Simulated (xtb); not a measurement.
# C3H11GaS (SMILES [CH3][GaH2-][S+](C)C) at GFN0-xTB

What is the energy change on altering one bond length of C3H11GaS at GFN0-xTB? 

Program for the calculation: xtb 6.7.1.

10 further runs of the same task are left out: 10 set aside as unsound or not needed.

## (1) The structure to begin with

C3H11GaS: 16 atoms, total charge 0, spin state singlet. As SMILES, `[CH3][GaH2-][S+](C)C`. The shape comes from GFN2-xTB, which is rough for such elements, and wasn't checked as a minimum. This is one conformer, not always the lowest.

Bond lengths: C1–Ga2 2.019 Å, Ga2–S3 2.519 Å, S3–C4 1.814 Å, S3–C5 1.816 Å, C1–H6 1.096 Å, C1–H7 1.095 Å, C1–H8 1.097 Å, Ga2–H9 1.555 Å, Ga2–H10 1.560 Å, C4–H11 1.089 Å, C4–H12 1.086 Å, C4–H13 1.087 Å, C5–H14 1.087 Å, C5–H15 1.086 Å, C5–H16 1.087 Å. Some angles: C1–Ga2–S3 105.8°, Ga2–S3–C4 95.8°, Ga2–S3–C5 99.2°, C4–S3–C5 100.0°, C1–Ga2–H9 119.3°, C1–Ga2–H10 119.5°, S3–Ga2–H9 96.7°, S3–Ga2–H10 94.3°, Ga2–C1–H6 112.9°, Ga2–C1–H7 108.2°.

## (2) Energy and gradient at GFN0-xTB

coord

```
$coord
      0.254583903510      3.680336114015     -1.505129063742  c
      2.406471733405      1.966052162799      1.138371017475  ga
      0.322916400176     -2.231180738084      1.979299142933  s
      0.864436318449     -3.519539318071     -1.151013285248  c
     -2.960917378370     -1.280931956316      1.675714641012  c
     -1.568094738214      4.329381448779     -0.764299731105  h
      1.249260146468      5.377215687623     -2.149544569501  h
     -0.121887335038      2.559463960454     -3.206865233490  h
      2.335739284560      2.947500322885      3.907689064069  h
      4.988555715571      0.776488464609      0.359444806165  h
      0.619886860661     -2.053319715235     -2.574392796839  h
     -0.432917357891     -5.077731891392     -1.467466822078  h
      2.802652815432     -4.198385633820     -1.178754464758  h
     -3.403944771027     -0.142145199094      3.326825047881  h
     -4.139728534911     -2.960974070154      1.644685338046  h
     -3.217050857302     -0.172210741737     -0.034563090819  h
$end
```

Command:

```sh
xtb coord --grad --json --gfn 0 | tee coord.out
```

The log of the run:

```text
* xtb version 6.7.1
[...]
          :  # basis functions                  54          :
[...]
          :  # electrons                        32          :
[...]
 Zeroth order Hamiltonian       ...        0 min,  0.001 sec (  7.434%)
[...]
         ::                     SUMMARY                     ::
         :::::::::::::::::::::::::::::::::::::::::::::::::::::
         :: total energy             -17.015396467811 Eh    ::
         :: gradient norm              0.019807609904 Eh/a0 ::
         :: HOMO-LUMO gap              4.750305653073 eV    ::
         ::.................................................::
         :: H0 energy                -17.163289993015 Eh    ::
         :: repulsion energy           0.195276485571 Eh    ::
         :: electrostat energy        -0.042366619465 Eh    ::
         :: -> Gsolv                   0.000000000000 Eh    ::
         ::    -> Gsasa                0.000000000000 Eh    ::
         ::    -> Gshift               0.000000000000 Eh    ::
         :: dispersion energy         -0.005016340902 Eh    ::
         :: short-range corr.          0.000000000000 Eh    ::
         :: add. restraining           0.000000000000 Eh    ::
         :: total charge              -0.000000000000 e     ::
         :::::::::::::::::::::::::::::::::::::::::::::::::::::
[...]
        16        2.0000           -0.4030872             -10.9686 (HOMO)
        17                         -0.2285166              -6.2183 (LUMO)
[...]
     #   Z          covCN         q      C6AA      α(0)
     1   6 c        3.628    -0.526    37.261     8.885
     2  31 ga       3.443     0.454   241.911    34.060
     3  16 s        2.718     0.064   135.973    19.660
     4   6 c        3.745    -0.443    34.043     8.422
     5   6 c        3.744    -0.442    34.034     8.421
     6   1 h        0.924     0.118     1.632     1.998
     7   1 h        0.924     0.109     1.702     2.040
     8   1 h        0.924     0.119     1.624     1.993
     9   1 h        0.904    -0.080     4.910     3.467
    10   1 h        0.903    -0.076     4.792     3.425
    11   1 h        0.925     0.114     1.664     2.017
    12   1 h        0.925     0.126     1.565     1.956
    13   1 h        0.925     0.108     1.714     2.048
    14   1 h        0.925     0.107     1.720     2.051
[...]
     #   Z sym  total        # sym  WBO       # sym  WBO       # sym  WBO
 ---------------------------------------------------------------------------
     1   6 c    3.682 --     8 h    0.955     6 h    0.954     7 h    0.952
                             2 ga   0.768
     2  31 ga   2.901 --    10 h    0.826     9 h    0.825     1 c    0.768
                             3 s    0.298
     3  16 s    2.341 --     4 c    0.998     5 c    0.994     2 ga   0.298
     4   6 c    3.971 --     3 s    0.998    12 h    0.977    13 h    0.971
                            11 h    0.968
     5   6 c    3.971 --     3 s    0.994    15 h    0.978    16 h    0.974
                            14 h    0.971
     6   1 h    0.986 --     1 c    0.954
     7   1 h    0.989 --     1 c    0.952
     8   1 h    0.986 --     1 c    0.955
     9   1 h    0.856 --     2 ga   0.825
[...]
          | TOTAL ENERGY              -17.015396467811 Eh   |
          | GRADIENT NORM               0.019807609904 Eh/α |
          | HOMO-LUMO GAP               4.750305653073 eV   |
           -------------------------------------------------
[...]
```

Standard error:

```text
normal termination of xtb
```

Run time: 0.068 s. Hardware: 1 thread of Intel Xeon Platinum 8175M at 2.50GHz (Skylake/Cascade Lake), shared host.

## (3) The distorted shape

.CHRG

```
0
```

.UHF

```
0
```

mol.coord

```
$coord
     -0.821407254591      4.537515884145     -2.826937685860  c
      2.406471733405      1.966052162799      1.138371017475  ga
      0.322916400176     -2.231180738084      1.979299142933  s
      0.864436318449     -3.519539318071     -1.151013285248  c
     -2.960917378370     -1.280931956316      1.675714641012  c
     -2.644085896315      5.186561218909     -2.086108353223  h
      0.173268988367      6.234395457753     -3.471353191619  h
     -1.197878493139      3.416643730585     -4.528673855608  h
      2.335739284560      2.947500322885      3.907689064069  h
      4.988555715571      0.776488464609      0.359444806165  h
      0.619886860661     -2.053319715235     -2.574392796839  h
     -0.432917357891     -5.077731891392     -1.467466822078  h
      2.802652815432     -4.198385633820     -1.178754464758  h
     -3.403944771027     -0.142145199094      3.326825047881  h
     -4.139728534911     -2.960974070154      1.644685338046  h
     -3.217050857302     -0.172210741737     -0.034563090819  h
$end
```

Command:

```sh
xtb mol.coord --grad --gfn0 --json > mol.out 2> xtb.err
```

The log of the run, cut to the lines that bear on the results:

```text
* xtb version 6.7.1
[...]
[WARNING] Please study the warnings concerning your input carefully
-1- prog_main_parseArguments: The use of '--gfn0' is discouraged, please use '--gfn 0' next time
########################################################################
[...]
          :  # basis functions                  54          :
[...]
          :  # electrons                        32          :
[...]
 Zeroth order Hamiltonian       ...        0 min,  0.001 sec (  7.266%)
[...]
         ::                     SUMMARY                     ::
         :::::::::::::::::::::::::::::::::::::::::::::::::::::
         :: total energy             -16.982270282102 Eh    ::
         :: gradient norm              0.025963593037 Eh/a0 ::
         :: HOMO-LUMO gap              3.539775021346 eV    ::
         ::.................................................::
         :: H0 energy                -17.118431754444 Eh    ::
         :: repulsion energy           0.191848327785 Eh    ::
         :: electrostat energy        -0.051002304652 Eh    ::
         :: -> Gsolv                   0.000000000000 Eh    ::
         ::    -> Gsasa                0.000000000000 Eh    ::
         ::    -> Gshift               0.000000000000 Eh    ::
         :: dispersion energy         -0.004684550790 Eh    ::
         :: short-range corr.          0.000000000000 Eh    ::
         :: add. restraining           0.000000000000 Eh    ::
         :: total charge              -0.000000000000 e     ::
         :::::::::::::::::::::::::::::::::::::::::::::::::::::
[...]
        16        2.0000           -0.4036466             -10.9838 (HOMO)
        17                         -0.2735622              -7.4440 (LUMO)
[...]
          | TOTAL ENERGY              -16.982270282102 Eh   |
          | GRADIENT NORM               0.025963593037 Eh/α |
          | HOMO-LUMO GAP               3.539775021346 eV   |
           -------------------------------------------------
[...]
```

Standard error:

```text
normal termination of xtb
```

Run time: 0.072 s. Hardware: 1 thread of Intel Xeon Platinum 8175M at 2.50GHz (Skylake/Cascade Lake), shared host.

## (4) What came out

Level: GFN0-xTB.

```
                                                          quantity          value
                                         first shape: total energy   -17.01540 Eh
                                        first shape: dipole moment         5.76 D
                                          first shape: HOMO energy      -10.97 eV
                                          first shape: LUMO energy       -6.22 eV
                                        first shape: HOMO–LUMO gap        4.75 eV
                                    first shape: dispersion energy  -13.17 kJ/mol
                             first shape: largest force on an atom     0.692 eV/Å
                       first shape: mean polarisability (D4 model)    104.4 bohr³
                                     distorted shape: total energy   -16.98227 Eh
                                    distorted shape: dipole moment         7.18 D
                                      distorted shape: HOMO energy      -10.98 eV
                                      distorted shape: LUMO energy       -7.44 eV
                                    distorted shape: HOMO–LUMO gap        3.54 eV
                                distorted shape: dispersion energy  -12.30 kJ/mol
                         distorted shape: largest force on an atom     0.664 eV/Å
                   distorted shape: mean polarisability (D4 model)    106.9 bohr³
energy change with the C1–Ga2 bond stretched from 2.019 to 3.029 Å       0.901 eV
```

With the C1–Ga2 bond stretched from 2.019 to 3.029 Å the energy rises by 0.90 eV (87.0 kJ/mol). The first shape isn't relaxed at this level, so the change isn't measured from a minimum. The largest force (first shape) is 0.69 eV/Å: the shape isn't a stationary point for this species at this level.
